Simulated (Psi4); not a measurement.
# CHFGaN (SMILES N#[C][GaH][F]) at BLYP/cc-pVDZ

Aim: the vertical ionisation energy of CHFGaN at BLYP/cc-pVDZ, from 2 runs. 

The calculation is run with Psi4 1.11.

2 further runs of the same task are left out: 2 set aside as unsound or not needed.

### Step 1. The system as given

The species is CHFGaN (5 atoms), meant as a singlet with charge 0. As SMILES, `N#[C][GaH][F]`. The coordinates come from a PBE0-D4/def2-TZVP relaxation.

Bond lengths: N1–C2 1.152 Å, C2–Ga3 1.931 Å, Ga3–F4 1.741 Å, Ga3–H5 1.539 Å. Angles: N1–C2–Ga3 177.5°, C2–Ga3–F4 112.3°, C2–Ga3–H5 127.5°, F4–Ga3–H5 120.2°.

### Step 2. The energy at BLYP/cc-pVDZ

The input, job.json:

```json
{
 "schema_name": "qcschema_input",
 "schema_version": 1,
 "molecule": {
  "schema_name": "qcschema_molecule",
  "schema_version": 2,
  "symbols": ["N", "C", "Ga", "F", "H"],
  "geometry": [2.29412752, -3.13165413, 2.39239327, 1.21131445, -1.63404618, 1.24022726, -0.49076187, 0.98076786, -0.65290038, -3.25921065, -0.10110035, -2.06471476, 0.33863892, 3.74675999, -0.99324005],
  "molecular_charge": 0,
  "molecular_multiplicity": 1,
  "fix_symmetry": "c1",
  "fix_com": true,
  "fix_orientation": true
 },
 "driver": "energy",
 "model": {
  "method": "blyp",
  "basis": "cc-pVDZ"
 },
 "keywords": {
  "puream": true,
  "e_convergence": 1e-09,
  "d_convergence": 1e-08,
  "scf_type": "pk",
  "dft_radial_points": 99,
  "dft_spherical_points": 590,
  "scf_properties": ["MAYER_INDICES", "DIPOLE", "QUADRUPOLE"]
 }
}
```

The run is started by

```bash
$ psi4 --qcschema job.json -n 1 --memory 2200MB
```

stdout:

```text
[...]
  Running in c1 symmetry.
[...]
  Nuclear repulsion =  224.030503629408230
[...]
  Multiplicity = 1
[...]
  Nalpha       = 27
  Nbeta        = 27
[...]
    Number of basis functions: 74
[...]
   @RKS iter   1: -2117.46696668849472   -3.12117e+00   1.52676e-02 ADIIS/DIIS
[...]
   @RKS iter  13: -2118.18860276742498   -2.27374e-12   2.63907e-09 DIIS
[...]
    Orbital Energies [Eh]
    ---------------------
    Doubly Occupied:
       1A   -371.153870     2A    -45.448116     3A    -40.305129
       4A    -40.300916     5A    -40.300541     6A    -24.284569
       7A    -14.038421     8A     -9.955816     9A     -5.340400
      10A     -3.675651    11A     -3.666254    12A     -3.664298
      13A     -1.045099    14A     -0.828711    15A     -0.807034
      16A     -0.804344    17A     -0.802385    18A     -0.800176
      19A     -0.793802    20A     -0.489860    21A     -0.391607
      22A     -0.356654    23A     -0.340556    24A     -0.324726
      25A     -0.313469    26A     -0.308209    27A     -0.298583
[...]
  @RKS Final Energy: -2118.18860276742498
   => Energetics <=
    Nuclear Repulsion Energy =            224.0305036294082299
    One-Electron Energy =               -3393.3246002226651399
    Two-Electron Energy =                1149.2826815993385026
    DFT Exchange-Correlation Energy =     -98.1771877735063327
    Empirical Dispersion Energy =           0.0000000000000000
    VV10 Nonlocal Energy =                  0.0000000000000000
    Total Energy =                      -2118.1886027674249817
[...]
 Multipole Moments:
 ------------------------------------------------------------------------------------
     Multipole            Electronic (a.u.)      Nuclear  (a.u.)        Total (a.u.)
 ------------------------------------------------------------------------------------
 L = 1.  Multiply by 2.5417464519 to convert [e a0] to [Debye]
 Dipole X            :         20.9161168          -20.8810956            0.0350213
 Dipole Y            :         -0.4149050            1.5148045            1.0998995
 Dipole Z            :         15.3059435          -15.6274682           -0.3215247
 Magnitude           :                                                    1.1464657
 L = 2.  Multiply by 1.3450342976 to convert [e a0^2] to [Debye ang]
 Quadrupole XX       :       -175.8820337          148.8278702          -27.0541635
 Quadrupole XY       :         74.1983904          -72.8536227            1.3447677
[...]
```

The result, in JSON:

```text
{
 "driver": "energy",
 "model": {
  "method": "blyp",
  "basis": "cc-pVDZ"
 },
 "success": true,
 "return_result": -2118.188602767425,
 "properties": {
  "calcinfo_nbasis": 74,
  "calcinfo_nmo": 74,
  "calcinfo_nalpha": 27,
  "calcinfo_nbeta": 27,
  "calcinfo_natom": 5,
  "nuclear_repulsion_energy": 224.03050362940823,
  "return_energy": -2118.188602767425,
  "scf_one_electron_energy": -3393.324600222665,
  "scf_two_electron_energy": 1149.2826815993385,
  "scf_xc_energy": -98.17718777350633,
  "scf_dipole_moment": [0.035021276988910444, 1.099899488763696, -0.3215247074715428],
  "scf_total_energy": -2118.188602767425,
  "scf_iterations": 13
 }
}
```

Wall time 16 s (1 thread of AMD EPYC 7B13 (Zen 3), shared host); peak memory 0.98 GiB.

### Step 3. The doublet cation: energy and forces at UBLYP/cc-pVDZ

The input, chfgan.py:

```python
import psi4

psi4.set_memory('2200 MB')
psi4.set_num_threads(1)
psi4.core.set_output_file('run.log', False)

mol = psi4.geometry("""
1 2
N      1.214000    -1.657200     1.266000
C      0.641000    -0.864700     0.656300
Ga    -0.259700     0.519000    -0.345500
F     -1.724700    -0.053500    -1.092600
H      0.179200     1.982700    -0.525600
symmetry c1
""")

psi4.set_options({
    'basis': 'cc-pVDZ',
    'reference': 'uks',
    'puream': True,
    'e_convergence': 1e-09,
    'd_convergence': 1e-08,
    'scf_type': 'pk',
    'dft_radial_points': 99,
    'dft_spherical_points': 590,
    'maxiter': 100,
})

energy_value, wavefunction = psi4.gradient("blyp", return_wfn=True)
psi4.oeprop(wavefunction, "WIBERG_LOWDIN_INDICES", "MAYER_INDICES", "QUADRUPOLE", title="BLYP")
print('gradient / Eh bohr^-1')
print(energy_value.np.round(6))
print(f'energy = {wavefunction.energy():.10f} Eh')
for k, v in sorted(psi4.core.scalar_variables().items()):
    print(f'{k:45s} {v:18.10f}')
```

The run is started by

```bash
$ python chfgan.py
```

run.log, shortened:

```text
[...]
  Running in c1 symmetry.
[...]
  Nuclear repulsion =  224.030503645129642
[...]
  Multiplicity = 2
[...]
  Nalpha       = 27
  Nbeta        = 26
[...]
    Number of basis functions: 74
[...]
   @UKS iter   1: -2116.80316881098906   -2.45737e+00   1.78361e-02 DIIS/ADIIS
[...]
   @UKS iter  20: -2117.76610813505249   -4.36557e-11   5.96111e-09 DIIS
[...]
   @S^2 Observed:                7.552602316E-01
[...]
  @UKS Final Energy: -2117.76610813505249
   => Energetics <=
    Nuclear Repulsion Energy =            224.0305036451296417
    One-Electron Energy =               -3378.9853510569591890
    Two-Electron Energy =                1134.9857632992848266
    DFT Exchange-Correlation Energy =     -97.7970240225077276
    Empirical Dispersion Energy =           0.0000000000000000
    VV10 Nonlocal Energy =                  0.0000000000000000
    Total Energy =                      -2117.7661081350524910
[...]
  -Total Gradient:
     Atom            X                  Y                   Z
    ------   -----------------  -----------------  -----------------
       1       -0.027540666071     0.042506769057    -0.030685720229
       2        0.016385892554    -0.033470704406     0.020811116153
       3       -0.001830801559     0.000018320106    -0.001163135118
       4        0.019288622516     0.006037078976     0.010305193183
       5       -0.006397717703    -0.015209374180     0.000709518454
[...]
 Multipole Moments:
 ------------------------------------------------------------------------------------
     Multipole            Electronic (a.u.)      Nuclear  (a.u.)        Total (a.u.)
 ------------------------------------------------------------------------------------
 L = 1.  Multiply by 2.5417464519 to convert [e a0] to [Debye]
 Dipole X            :         -1.2747164            2.0203330            0.7456166
 Dipole Y            :          2.1164928           -1.3013557            0.8151372
 Dipole Z            :         -1.4669909            1.6835789            0.2165879
 Magnitude           :                                                    1.1257456
 L = 2.  Multiply by 1.3450342976 to convert [e a0^2] to [Debye ang]
 Quadrupole XX       :       -161.0969121          140.8290106          -20.2679015
 Quadrupole XY       :         71.3080407          -72.3165561           -1.0085155
[...]
```

Standard output:

```text
gradient / Eh bohr^-1
[[-2.7541e-02  4.2507e-02 -3.0686e-02]
 [ 1.6386e-02 -3.3471e-02  2.0811e-02]
 [-1.8310e-03  1.8000e-05 -1.1630e-03]
 [ 1.9289e-02  6.0370e-03  1.0305e-02]
 [-6.3980e-03 -1.5209e-02  7.1000e-04]]
energy = -2117.7661081351 Eh
CURRENT ENERGY                                  -2117.7661081351
CURRENT REFERENCE ENERGY                        -2117.7661081351
DD SOLVATION ENERGY                                 0.0000000000
DFT FUNCTIONAL TOTAL ENERGY                     -2117.7661081351
DFT TOTAL ENERGY                                -2117.7661081351
DFT VV10 ENERGY                                     0.0000000000
DFT XC ENERGY                                     -97.7970240225
GRID ELECTRONS ALPHA                               26.9999990979
GRID ELECTRONS BETA                                25.9999992442
GRID ELECTRONS TOTAL                               52.9999983420
NUCLEAR REPULSION ENERGY                          224.0305036451
ONE-ELECTRON ENERGY                             -3378.9853510570
PCM POLARIZATION ENERGY                             0.0000000000
PE ENERGY                                           0.0000000000
SCF ITERATION ENERGY                            -2117.7661081351
SCF ITERATIONS                                     20.0000000000
SCF TOTAL ENERGY                                -2117.7661081351
TWO-ELECTRON ENERGY                              1134.9857632993
XC GRID RADIAL POINTS                              99.0000000000
XC GRID SPHERICAL POINTS                          590.0000000000
XC GRID TOTAL POINTS                           280177.0000000000
```

Wall time 50 s (1 thread of AMD EPYC 7B13 (Zen 3), shared host); peak memory 0.98 GiB.

### Step 4. Results

Level: BLYP/cc-pVDZ.

```
                                          quantity           value
                      singlet CHFGaN: total energy  -2118.18860 Eh
                     singlet CHFGaN: dipole moment          2.91 D
                       singlet CHFGaN: HOMO energy        -8.12 eV
                       singlet CHFGaN: LUMO energy        -3.12 eV
                     singlet CHFGaN: HOMO–LUMO gap         5.00 eV
                      doublet cation: total energy  -2117.76611 Eh
doublet cation: HOMO energy (highest over α and β)       -15.31 eV
 doublet cation: LUMO energy (lowest over α and β)       -14.85 eV
                              doublet cation: ⟨S²⟩           0.755
          doublet cation: largest force on an atom      3.045 eV/Å
vertical ionisation energy (to the doublet cation)       11.497 eV
```

In words: The vertical ionisation energy comes to 11.50 eV (1109 kJ/mol). −ε(HOMO) before ionisation, 8.12 eV, is 3.37 eV below this ionisation energy.
